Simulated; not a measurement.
# TiSb: what a guessed cell relaxes into, part 2 of 2

The task: take a trial cell of TiSb to zero force and stress.

DFT PBE, scalar-relativistic, plane waves, PAW. Earlier steps stand in the parts before.

### 5 Full relaxation

The end of the coarse run is made exact in the group found at a tolerance of 0.06 Å and reduced to its primitive cell.

Contents of input.yaml:

```yaml
crystal:
  lattice:
    - [5.0664474973, 0.0, 0.0]
    - [-2.5332237487, 4.3876722396, 0.0]
    - [0.0, 0.0, 4.7872261659]
  atoms:
    - { symbol: Ti, position: [0.0, 0.0, 0.7232787626] }
    - { symbol: Ti, position: [0.0, 0.0, 0.2767212374] }
    - { symbol: Sb, position: [0.3333333333, 0.6666666667, 0.5] }
    - { symbol: Sb, position: [0.6666666667, 0.3333333333, 0.5] }
basis:
  ecutwfc: 420
kpoints:
  mp_grid: { grid: [12, 12, 10] }
hamiltonian:
  xc: pbe
scf:
  occupations: { method: gaussian, width: 0.1 }
output:
  forces: true
  stress: true
  eigenvalues: true
  write_density: true
  write_potential: true
  elf: true
  volumetric_format: npy
relax:
  adjacent_minimum: "off"
  f_tol: 0.01
  max_steps: 80
  cell: { stress_tol: 0.05 }
```

Run with:

```console
> dft run input.yaml --threads 1 --pin off --max-ram 2560MiB --backend cpu --events-out ev --progress --plain --runs-dir out
```

Log:

```text
Warning: RAYON_NUM_THREADS=1 ignored (pool sized by the plan → 1); use --threads N
Engine: dft, x86_64-unknown-linux-gnu
Pseudopotentials: kind: paw
Pseudopotential: Ti, paw, valence charge 12, recommended cutoff 420 eV (normal), Ti.paw
Pseudopotential: Sb, paw, valence charge 15, recommended cutoff 420 eV (normal), Sb.paw
Functional definition: PBE
  parameter kappa = 0.804
  parameter beta = 0.06672455060314922
  exchange = pbe_x(kappa = kappa, mu = beta*pi^2/3)
  correlation = pbe_c(beta = beta)
Crystal: 4 atoms, lattice volume = 106.420 Å³
Basis set: ecut = 420 eV, 2097 PW (Γ), exchange–correlation on 72×72×64 points (8 copies of the dense FFT grid, shifted against one another)
Bands: 33, of which v1, the nominal top of the filled ones, is band 27 counted from 1 (26 counted from 0)
Symmetry: 24 space group operations
Space group: P6/mmm (ITA 191), of the structure as read, at distance tolerance 4.7e-5 Å
k-points: 114 of 1440
Non-local potential: Ti, projectors of the file, l = 0: 3, l = 1: 2, l = 2: 3, l = 3: 1
Non-local potential: Sb, projectors of the file, l = 0: 2, l = 1: 2, l = 2: 2, l = 3: 2
PAW form: soft (Blöchl's): semilocal exchange-correlation on the pseudo side does not see the compensation charge
PAW one-centre angular grid: Ti, 590 points (default); XC on 64 Gauss nodes
PAW one-centre angular grid: Sb, 590 points (default); XC on 64 Gauss nodes
Initial density: superposition of atomic densities (neutral atoms: chi_scale 0, normalization atom), corrected by the library's trained network
Initial wavefunctions: pseudopotential atomic-orbital guess
Functional: x = pbe(κ = 0.804, μ = 0.2195149727645171), c = pbe(β = 0.06672455060314922)
SCF iter   1: F=—  HF=-17966.247907 eV  |F-HF|=—  |Δ(HF+E_count)|=         —  Δρ=1.17e-2  dr2=2.68e-1  ethr=1.77e-3  ⟨swp⟩=6.0  Hψ=16429  notcnv=0
preconditioner: auto → LDOS  [metal: Δε(μ)=0.007 eV  Ē_g=5.167 eV  σ=0.100 eV  W_gap=0.04  n_scr=20 (ndim 8)  ℏωp=15.3 eV  f_vac=0.041  D(μ)=3.59/eV (n_scr^D=20)  β→1.0]
SCF iter   2: F=—  HF=-17966.203316 eV  |F-HF|=—  |Δ(HF+E_count)|=   4.46e-2  Δρ=5.44e-3  dr2=1.96e-2  ethr=4.96e-4  ⟨swp⟩=2.2  Hψ=5765  notcnv=0  defer=113
SCF iter   3: F=—  HF=-17966.201104 eV  |F-HF|=—  |Δ(HF+E_count)|=   2.21e-3  Δρ=1.53e-3  dr2=3.15e-3  ethr=3.64e-5  ⟨swp⟩=2.0  Hψ=7251  notcnv=0  defer=113
SCF iter   4: F=—  HF=-17966.200916 eV  |F-HF|=—  |Δ(HF+E_count)|=   1.88e-4  Δρ=4.16e-4  dr2=1.40e-4  ethr=5.83e-6  ⟨swp⟩=2.0  Hψ=4139  notcnv=0  defer=113
SCF iter   5: F=—  HF=-17966.200942 eV  |F-HF|=—  |Δ(HF+E_count)|=   2.56e-5  Δρ=1.93e-4  dr2=1.19e-5  ethr=2.59e-7  ⟨swp⟩=2.1  Hψ=6503  notcnv=0  defer=113
SCF iter   6: F=—  HF=-17966.200953 eV  |F-HF|=—  |Δ(HF+E_count)|=   1.18e-5  Δρ=4.04e-5  dr2=8.58e-7  ethr=2.20e-8  ⟨swp⟩=2.0  Hψ=6625  notcnv=0  defer=109
SCF iter   7: F=—  HF=-17966.200954 eV  |F-HF|=—  |Δ(HF+E_count)|=   3.54e-7  Δρ=1.65e-5  dr2=1.44e-7  ethr=1.85e-10  ⟨swp⟩=13.2  Hψ=27190  notcnv=0
SCF iter   8: F=-17966.200954 eV  HF=-17966.200954 eV  |F-HF|=9.11e-9  |Δ(HF+E_count)|=   1.87e-8  Δρ=4.63e-6  dr2=2.18e-8  ethr=1.85e-10  ⟨swp⟩=8.9  Hψ=23953  notcnv=0
SCF 1 converged in 8 iterations: F = -17966.200954 eV  dr2 = 2.18e-8
relax step   1: F+E_penalty+E_count = -17966.20095383 eV  Δ(F+E_penalty+E_count) = +0.000e0 eV  max|allowed force component| = 8.054e-3 eV/Å  Δτ_max = 0.0000 Å  P = +0.305 GPa  Ω = 106.420 Å³  (8 SCF iters, dr2 threshold 1.00e-7 eV, accepted)
Crystal: 4 atoms, lattice volume = 107.213 Å³
Basis set: ecut = 420 eV, 2123 PW (Γ), exchange–correlation on 72×72×64 points (8 copies of the dense FFT grid, shifted against one another)
Initial density: handed on by an earlier stage of this run
Initial wavefunctions: those handed on with the density
iter 1 solved again at ethr=1.37e-5 eV; its pass at ethr=3.10e-3 eV (dr2=7.37e-3 eV) is discarded
SCF iter   1: F=—  HF=-17966.206055 eV  |F-HF|=—  |Δ(HF+E_count)|=         —  Δρ=1.57e-3  dr2=7.15e-3  ethr=1.37e-5  ⟨swp⟩=2.0  Hψ=18988  notcnv=0
preconditioner: auto → LDOS  [metal: Δε(μ)=0.012 eV  Ē_g=5.117 eV  σ=0.100 eV  W_gap=0.07  n_scr=20 (ndim 8)  ℏωp=15.2 eV  f_vac=0.028  D(μ)=4.19/eV (n_scr^D=28)  β→1.0]
SCF iter   2: F=—  HF=-17966.204930 eV  |F-HF|=—  |Δ(HF+E_count)|=   1.13e-3  Δρ=3.86e-4  dr2=8.24e-5  ethr=1.32e-5  ⟨swp⟩=2.0  Hψ=4358  notcnv=0
SCF iter   3: F=—  HF=-17966.204983 eV  |F-HF|=—  |Δ(HF+E_count)|=   5.32e-5  Δρ=1.78e-4  dr2=2.83e-5  ethr=1.53e-7  ⟨swp⟩=2.0  Hψ=6830  notcnv=0
SCF iter   4: F=—  HF=-17966.204981 eV  |F-HF|=—  |Δ(HF+E_count)|=   1.77e-6  Δρ=5.62e-5  dr2=2.39e-6  ethr=5.24e-8  ⟨swp⟩=2.4  Hψ=6495  notcnv=0
SCF iter   5: F=-17966.204982 eV  HF=-17966.204982 eV  |F-HF|=1.01e-7  |Δ(HF+E_count)|=   1.11e-6  Δρ=2.70e-5  dr2=3.94e-7  ethr=7.41e-10  ⟨swp⟩=11.6  Hψ=28113  notcnv=0
SCF 2 converged in 5 iterations: F = -17966.204982 eV  dr2 = 3.94e-7
relax step   2: F+E_penalty+E_count = -17966.20498247 eV  Δ(F+E_penalty+E_count) = -4.029e-3 eV  max|allowed force component| = 4.969e-2 eV/Å  Δτ_max = 0.0065 Å  P = +0.183 GPa  Ω = 107.213 Å³  energy of the carried Pulay correction = -1.492e-4 eV  (5 SCF iters, dr2 threshold 4.00e-7 eV, accepted)
Crystal: 4 atoms, lattice volume = 108.110 Å³
Basis set: ecut = 420 eV, 2135 PW (Γ), exchange–correlation on 72×72×64 points (8 copies of the dense FFT grid, shifted against one another)
iter 1 solved again at ethr=3.45e-5 eV; its pass at ethr=3.10e-3 eV (dr2=1.86e-2 eV) is discarded
SCF iter   1: F=—  HF=-17966.209856 eV  |F-HF|=—  |Δ(HF+E_count)|=         —  Δρ=2.57e-3  dr2=1.76e-2  ethr=3.45e-5  ⟨swp⟩=1.2  Hψ=18906  notcnv=0
preconditioner: auto → LDOS  [metal: Δε(μ)=0.014 eV  Ē_g=5.096 eV  σ=0.100 eV  W_gap=0.08  n_scr=20 (ndim 8)  ℏωp=15.2 eV  f_vac=0.041  D(μ)=4.28/eV (n_scr^D=28)  β→1.0]
SCF iter   2: F=—  HF=-17966.207443 eV  |F-HF|=—  |Δ(HF+E_count)|=   2.41e-3  Δρ=7.45e-4  dr2=3.83e-4  ethr=3.27e-5  ⟨swp⟩=2.0  Hψ=4416  notcnv=0
SCF iter   3: F=—  HF=-17966.207521 eV  |F-HF|=—  |Δ(HF+E_count)|=   7.79e-5  Δρ=3.64e-4  dr2=2.12e-4  ethr=7.09e-7  ⟨swp⟩=2.0  Hψ=6871  notcnv=0
SCF iter   4: F=—  HF=-17966.207496 eV  |F-HF|=—  |Δ(HF+E_count)|=   2.54e-5  Δρ=1.32e-4  dr2=2.90e-5  ethr=3.93e-7  ⟨swp⟩=2.0  Hψ=4131  notcnv=0
SCF iter   5: F=—  HF=-17966.207492 eV  |F-HF|=—  |Δ(HF+E_count)|=   4.03e-6  Δρ=3.84e-5  dr2=2.47e-6  ethr=5.37e-8  ⟨swp⟩=1.5  Hψ=3831  notcnv=0
SCF iter   6: F=-17966.207492 eV  HF=-17966.207492 eV  |F-HF|=3.67e-9  |Δ(HF+E_count)|=   6.60e-8  Δρ=1.22e-5  dr2=8.42e-8  ethr=7.41e-10  ⟨swp⟩=11.4  Hψ=27758  notcnv=0
SCF 3 converged in 6 iterations: F = -17966.207492 eV  dr2 = 8.42e-8
relax step   3: F+E_penalty+E_count = -17966.20749168 eV  Δ(F+E_penalty+E_count) = -2.509e-3 eV  max|allowed force component| = 3.632e-2 eV/Å  Δτ_max = 0.0025 Å  P = +0.071 GPa  Ω = 108.110 Å³  energy of the carried Pulay correction = -3.204e-4 eV  (6 SCF iters, dr2 threshold 4.00e-7 eV, accepted)
Crystal: 4 atoms, lattice volume = 108.382 Å³
iter 1 solved again at ethr=4.69e-6 eV; its pass at ethr=3.10e-3 eV (dr2=2.53e-3 eV) is discarded
SCF iter   1: F=—  HF=-17966.207888 eV  |F-HF|=—  |Δ(HF+E_count)|=         —  Δρ=1.00e-3  dr2=2.54e-3  ethr=4.69e-6  ⟨swp⟩=2.1  Hψ=18482  notcnv=0
preconditioner: auto → LDOS  [metal: Δε(μ)=0.000 eV  Ē_g=5.072 eV  σ=0.100 eV  W_gap=0.00  n_scr=20 (ndim 8)  ℏωp=15.1 eV  f_vac=0.042  D(μ)=4.35/eV (n_scr^D=28)  β→1.0]
SCF iter   2: F=—  HF=-17966.207498 eV  |F-HF|=—  |Δ(HF+E_count)|=   3.91e-4  Δρ=4.28e-4  dr2=1.37e-4  ethr=4.69e-6  ⟨swp⟩=2.0  Hψ=4465  notcnv=0
SCF iter   3: F=—  HF=-17966.207547 eV  |F-HF|=—  |Δ(HF+E_count)|=   4.92e-5  Δρ=1.71e-4  dr2=4.91e-5  ethr=2.54e-7  ⟨swp⟩=2.0  Hψ=6873  notcnv=0
SCF iter   4: F=—  HF=-17966.207587 eV  |F-HF|=—  |Δ(HF+E_count)|=   4.02e-5  Δρ=6.01e-5  dr2=4.65e-6  ethr=9.10e-8  ⟨swp⟩=2.0  Hψ=4167  notcnv=0
SCF iter   5: F=—  HF=-17966.207587 eV  |F-HF|=—  |Δ(HF+E_count)|=   8.29e-8  Δρ=2.72e-5  dr2=5.04e-7  ethr=8.62e-9  ⟨swp⟩=1.9  Hψ=4106  notcnv=0
SCF iter   6: F=-17966.207587 eV  HF=-17966.207587 eV  |F-HF|=1.13e-8  |Δ(HF+E_count)|=   1.20e-7  Δρ=1.09e-5  dr2=5.04e-8  ethr=1.53e-10  ⟨swp⟩=10.1  Hψ=26537  notcnv=0
SCF 4 converged in 6 iterations: F = -17966.207587 eV  dr2 = 5.04e-8
relax step   4: F+E_penalty+E_count = -17966.20758700 eV  Δ(F+E_penalty+E_count) = -9.532e-5 eV  max|allowed force component| = 6.770e-3 eV/Å  Δτ_max = 0.0019 Å  P = -0.040 GPa  Ω = 108.382 Å³  energy of the carried Pulay correction = -3.699e-4 eV  (6 SCF iters, dr2 threshold 8.25e-8 eV, accepted)
Crystal: 4 atoms, lattice volume = 108.302 Å³
iter 1 solved again at ethr=1.10e-7 eV; its pass at ethr=3.10e-3 eV (dr2=5.96e-5 eV) is discarded
SCF iter   1: F=—  HF=-17966.207563 eV  |F-HF|=—  |Δ(HF+E_count)|=         —  Δρ=1.41e-4  dr2=5.71e-5  ethr=1.10e-7  ⟨swp⟩=3.0  Hψ=18984  notcnv=0
preconditioner: auto → LDOS  [metal: Δε(μ)=0.005 eV  Ē_g=5.066 eV  σ=0.100 eV  W_gap=0.03  n_scr=20 (ndim 8)  ℏωp=15.1 eV  f_vac=0.042  D(μ)=4.38/eV (n_scr^D=28)  β→1.0]
SCF iter   2: F=—  HF=-17966.207617 eV  |F-HF|=—  |Δ(HF+E_count)|=   5.31e-5  Δρ=5.51e-5  dr2=2.93e-6  ethr=1.06e-7  ⟨swp⟩=2.0  Hψ=4499  notcnv=0
SCF iter   3: F=—  HF=-17966.207610 eV  |F-HF|=—  |Δ(HF+E_count)|=   6.16e-6  Δρ=2.20e-5  dr2=8.98e-7  ethr=5.42e-9  ⟨swp⟩=2.0  Hψ=6751  notcnv=0
SCF iter   4: F=—  HF=-17966.207610 eV  |F-HF|=—  |Δ(HF+E_count)|=   1.32e-7  Δρ=5.55e-6  dr2=5.88e-8  ethr=1.66e-9  ⟨swp⟩=2.0  Hψ=4514  notcnv=0
SCF iter   5: F=-17966.207610 eV  HF=-17966.207610 eV  |F-HF|=1.27e-9  |Δ(HF+E_count)|=   1.87e-9  Δρ=1.82e-6  dr2=3.74e-9  ethr=1.19e-11  ⟨swp⟩=7.9  Hψ=21098  notcnv=0
SCF 5 converged in 5 iterations: F = -17966.207610 eV  dr2 = 3.74e-9
relax step   5: F+E_penalty+E_count = -17966.20761029 eV  Δ(F+E_penalty+E_count) = -2.330e-5 eV  max|allowed force component| = 9.286e-4 eV/Å  Δτ_max = 0.0002 Å  P = +0.011 GPa  Ω = 108.302 Å³  energy of the carried Pulay correction = -3.566e-4 eV  (5 SCF iters, dr2 threshold 6.42e-9 eV, accepted)
Basis set: ecut = 420 eV, 2135 PW (Γ), exchange–correlation on 72×72×72 points (8 copies of the dense FFT grid, shifted against one another)
Initial wavefunctions: pseudopotential atomic-orbital guess (no wavefunctions were taken with the density)
iter 1 solved again at ethr=5.49e-8 eV; its pass at ethr=3.10e-3 eV (dr2=2.97e-5 eV) is discarded
SCF iter   1: F=—  HF=-17966.207744 eV  |F-HF|=—  |Δ(HF+E_count)|=         —  Δρ=1.30e-4  dr2=4.43e-7  ethr=5.49e-8  ⟨swp⟩=3.8  Hψ=26152  notcnv=0
preconditioner: auto → LDOS  [metal: Δε(μ)=0.004 eV  Ē_g=5.068 eV  σ=0.100 eV  W_gap=0.02  n_scr=20 (ndim 8)  ℏωp=15.1 eV  f_vac=0.040  D(μ)=4.38/eV (n_scr^D=28)  β→1.0]
SCF iter   2: F=—  HF=-17966.207950 eV  |F-HF|=—  |Δ(HF+E_count)|=   2.06e-4  Δρ=3.05e-6  dr2=1.34e-8  ethr=8.19e-10  ⟨swp⟩=2.1  Hψ=5700  notcnv=0
SCF iter   3: F=—  HF=-17966.207950 eV  |F-HF|=—  |Δ(HF+E_count)|=  6.15e-10  Δρ=1.58e-6  dr2=3.57e-9  ethr=2.47e-11  ⟨swp⟩=2.0  Hψ=6621  notcnv=0
SCF iter   4: F=—  HF=-17966.207950 eV  |F-HF|=—  |Δ(HF+E_count)|=  8.19e-10  Δρ=3.62e-7  dr2=1.76e-10  ethr=6.61e-12  ⟨swp⟩=2.0  Hψ=6495  notcnv=0
SCF iter   5: F=-17966.207950 eV  HF=-17966.207950 eV  |F-HF|=3.64e-12  |Δ(HF+E_count)|=    0.00e0  Δρ=1.95e-7  dr2=2.92e-11  ethr=1.00e-12  ⟨swp⟩=7.1  Hψ=18398  notcnv=0
SCF 6 converged in 5 iterations: F = -17966.207950 eV  dr2 = 2.92e-11
relax step   6: F+E_penalty+E_count = -17966.20795026 eV  Δ(F+E_penalty+E_count) = -3.400e-4 eV  max|allowed force component| = 1.227e-3 eV/Å  Δτ_max = 0.0000 Å  P = +0.010 GPa  Ω = 108.302 Å³  stress off target by 1.58e-2 GPa  SCF on the basis re-selected at this cell (its energy is not comparable with the rows above)  (5 SCF iters)
basis re-selected at this cell: Δ(F+E_penalty+E_count) = -3.400e-4 eV, ΔP = -0.002 GPa vs the last step (what re-selecting the basis moved, of the pressure what is left beyond the Pulay correction that the steps carried, after the strain that the cell walked since its last selection, with what the two solves' SCF thresholds leave and, on support functions, any second-order correction that the steps lacked; it is no measure of the basis error at this ecutwfc). The dense FFT grid was sized anew with the basis: this SCF ran on 36×36×36 points, the steps before it on 36×36×32, so part of this shift can come from that change (see relax.cell in the input reference). This SCF's stress stands 1.58e-2 GPa from its target on what of the cell is left free (relax.cell.stress_tol is 5.00e-2 GPa) and its largest allowed force component is 1.23e-3 eV/Å (relax.f_tol is 1.00e-2 eV/Å): within both
SCF converged after 5 iterations
Free energy (F): -17966.207950 eV
Harris-Foulkes:  -17966.207950 eV  (|F-HF|=3.64e-12)
Internal energy: -17966.186070 eV  (E = F + TS)
E sigma→0 (E₀):  -17966.197010 eV
Entropy (-TS):   -0.021881 eV (-5.470 meV/atom)
Fermi energy:    9.394230 eV
--- Per-component energies (eV) ---
  E_band       = -761.248025
  E_kinetic    = 963.992207
  E_local      = -6031.344601  (includes V_loc(G=0)·N_el)
  E_nonlocal   = 749.005792
  E_hartree    = 2666.105919
  E_xc         = -471.025533
  E_vxc        = -435.439080  (∫ρ·V_xc dr)
  E_paw        = -11251.453519  (= ΣΔE_a)
  E_vpaw       = -1339.674363  (= ΣTr[D̂ρ^β])
  E_aug_tail   = 0.000241  (compensation charges beyond the density's cutoff)
  E_ewald      = -4591.466575
  E_smearing   = -0.021881  (= −TS)
  E_closure    = 0.000000  (closes the sum)
  Σ components = -17966.207950   (vs F -17966.207950, Δ=0.00e0)
--- Forces (eV/Å), atoms counted from 1 ---
  atom   1  Ti     0.00000000    -0.00000000    -0.00122665
  atom   2  Ti     0.00000000    -0.00000000     0.00122665
  atom   3  Sb     0.00000000     0.00000000     0.00000000
  atom   4  Sb    -0.00000000    -0.00000000     0.00000000
  max |Σ_I F_I| component: 7.40e-17 eV/Å
--- Stress (GPa, compression-positive) ---
        0.015815      -0.000000       0.000000
       -0.000000       0.015815       0.000000
        0.000000       0.000000      -0.002843
  P = ⅓ Tr σ = 0.0096 GPa (0.096 kbar)
--- Band table (eV; the first three rows and the last of 114) ---
  k-point 0: bands = ["-47.5567", "-47.1141", "-24.6231", "-23.8532", "-23.8532", "-23.5483", "-23.5483", "-22.5426", "-19.6070", "-19.6070", "-19.5145", "-19.5115", "-19.5115", "-19.5038", "-19.5038", "-19.4384", "-19.4384", "-19.3884", "-2.3493", "3.4391", "5.2658", "5.2658", "6.4069", "7.2927", "7.2927", "7.5598", "9.9249", "10.0331", "10.0331", "10.6676", "10.6676", "11.5324", "11.5972"]
  k-point 1: bands = ["-47.5532", "-47.1179", "-24.5995", "-23.8503", "-23.8503", "-23.5514", "-23.5514", "-22.5709", "-19.6070", "-19.6070", "-19.5145", "-19.5115", "-19.5115", "-19.5038", "-19.5038", "-19.4384", "-19.4384", "-19.3883", "-2.3368", "3.4495", "5.2795", "5.2795", "6.1787", "7.3095", "7.3095", "7.7426", "10.0735", "10.0735", "10.1459", "10.6065", "10.6065", "11.4235", "11.6207"]
  k-point 2: bands = ["-47.5438", "-47.1282", "-24.5342", "-23.8424", "-23.8424", "-23.5598", "-23.5598", "-22.6482", "-19.6070", "-19.6070", "-19.5143", "-19.5115", "-19.5115", "-19.5039", "-19.5039", "-19.4384", "-19.4384", "-19.3882", "-2.3036", "3.4772", "5.3160", "5.3160", "5.7337", "7.3539", "7.3539", "8.1630", "10.1923", "10.1923", "10.4569", "10.4569", "10.6267", "11.1604", "11.6726"]
  k-point 113: bands = ["-47.5166", "-47.1577", "-24.3316", "-23.8187", "-23.8187", "-23.5849", "-23.5849", "-22.8820", "-19.6792", "-19.5923", "-19.5923", "-19.5116", "-19.4710", "-19.4710", "-19.4385", "-19.4321", "-19.4182", "-19.4182", "-0.3565", "-0.3565", "3.9437", "6.9628", "6.9628", "7.9403", "7.9403", "9.1341", "9.9983", "10.0396", "10.0396", "10.5753", "10.5753", "10.8693", "11.5115"]
--- Relaxed structure (5 steps of the walk, 5 accepted, 1 SCFs on fresh bases) ---
  F+E_penalty+E_count = -17966.20795026 eV   max|allowed force component| = 1.227e-3 eV/Å   (the final SCF, on the basis selected at the relaxed cell)
  cell:  # Å, volume = 108.3024 Å³
    - [5.055927020014513, 2.8807606909182703e-11, 0.0]
    - [-2.5279635100322047, 4.378561238998319, 0.0]
    - [0.0, 0.0, 4.892217509685727]
  atoms:
    - { symbol: Ti, position: [1.127541721213279e-35, 1.4631372013929717e-35, 0.7217520970264427] }
    - { symbol: Ti, position: [-1.3591286525328771e-34, -7.315686006107739e-36, 0.27824790297355717] }
    - { symbol: Sb, position: [0.33333333333333326, 0.6666666666666666, 0.49999999999999994] }
    - { symbol: Sb, position: [0.6666666666666666, 0.33333333333333326, 0.49999999999999994] }
```

It took 1.7 min on 1 thread of AMD EPYC 7B13 (Zen 3), shared host; peak memory 0.63 GiB.

Step by step:

```
step  energy from step 1 (eV/cell)  largest force component (eV/Å)  pressure (GPa)  volume (Å³)
   1                        0.0000                          0.0081            0.30       106.42
   2                       -0.0040                          0.0497            0.18       107.21
   3                       -0.0065                          0.0363            0.07       108.11
   4                       -0.0066                          0.0068           -0.04       108.38
   5                       -0.0067                          0.0009            0.01       108.30
   6                       -0.0070                          0.0012            0.01       108.30
```

Step 1 is the start. Step 6 repeats the geometry before it on a plane-wave basis chosen anew for that cell, so its energy need not be comparable with the rows above.

|  | before | after | change |
| --- | --- | --- | --- |
| a (Å) | 5.066 | 5.056 | -0.2 % |
| b (Å) | 5.066 | 5.056 | -0.2 % |
| c (Å) | 4.787 | 4.892 | +2.2 % |
| volume (Å³/atom) | 26.60 | 27.08 | +1.8 % |
| shortest distance (Å) | 2.138 | 2.170 | +1.5 % |
| space group (0.01 Å) | P6/mmm | P6/mmm | same |

Forces and stress were held to the start's 24 operations: a distortion of lower symmetry was not tested.

Density in a lattice plane of the grid's cell (edges 5.06 and 4.89 Å, at 0.000 of the third edge), which holds Ti.

Ten even steps from '0' (0.02 e/Å³) to '9' (10.02 e/Å³):
```
000000000000000000000000
000000000000000000000000
321000000000000000000012
764100000000000000000146
996200000000000000000269
996200000000000000000269
764100000000000000000146
331000000000000000000013
110000000000000000000001
000000000000000000000000
110000000000000000000001
331000000000000000000013
764100000000000000000146
996200000000000000000269
996200000000000000000269
764100000000000000000146
321000000000000000000012
000000000000000000000000
000000000000000000000000
000000000000000000000000
```
Columns run along the first of these edges and rows up along the second, over one cell in 24 and 20 even steps from the bottom left corner. Atoms in the plane (fractional): Ti at (0.00, 0.72), Ti at (1.00, 0.28).

ELF in the same plane.

Values, 12 rows by 12 columns:
```
0.35 0.26 0.17 0.14 0.11 0.08 0.07 0.08 0.11 0.14 0.17 0.26
0.58 0.58 0.18 0.07 0.14 0.16 0.16 0.16 0.14 0.07 0.18 0.58
0.03 0.56 0.36 0.07 0.21 0.26 0.25 0.26 0.21 0.07 0.36 0.56
0.20 0.57 0.29 0.14 0.31 0.32 0.30 0.32 0.31 0.14 0.29 0.57
0.54 0.42 0.18 0.28 0.36 0.34 0.32 0.34 0.36 0.28 0.18 0.42
0.23 0.22 0.27 0.37 0.38 0.34 0.33 0.34 0.38 0.37 0.27 0.22
0.54 0.42 0.18 0.28 0.36 0.34 0.32 0.34 0.36 0.28 0.18 0.42
0.20 0.57 0.29 0.14 0.31 0.32 0.30 0.32 0.31 0.14 0.29 0.57
0.03 0.56 0.36 0.07 0.21 0.26 0.25 0.26 0.21 0.07 0.36 0.56
0.58 0.58 0.18 0.07 0.14 0.16 0.16 0.16 0.14 0.07 0.18 0.58
0.35 0.26 0.17 0.14 0.11 0.08 0.07 0.08 0.11 0.14 0.17 0.26
0.41 0.41 0.39 0.27 0.12 0.05 0.04 0.05 0.12 0.27 0.39 0.41
```
Columns run along the first of these edges and rows up along the second, over one cell in 12 and 12 even steps from the bottom left corner. Atoms in the plane (fractional): Ti at (0.00, 0.72), Ti at (1.00, 0.28).

Both are smooth fields of the valence electrons: close to the nuclei they are not physical.

The highest ELF values outside the cores: 0.67 beside Sb, off the lines to its neighbours, 1.5 Å from Sb; 0.55 on the Sb–Ti line, 1.4 Å from Sb.

### 6 Outcome

This closing draws on all 2 parts. Changes of volume or cell count from the first structure of part 1.

| quantity | value |
| --- | --- |
| symmetry at the end (tolerance 0.05 Å) | space group P6/mmm (No. 191) |
| conventional cell | a = 5.056 Å, b = 5.056 Å, c = 4.892 Å, α = 90.00°, β = 90.00°, γ = 120.00° |
| volume | 27.08 Å³/atom |
| energy over the elements | +0.53 eV/atom |
| gap on the mesh | none (metal) |

**Reading.** The space group P6/mmm (No. 191) is kept, and the volume per atom grows by 15.9 % from the first guess. With a positive formation energy it can't be a ground state. No finished test with a distortion of lower symmetry is shown, so the end may be a saddle point. The runs treat Sb without spin-orbit coupling. Other magnetic orders were not searched.
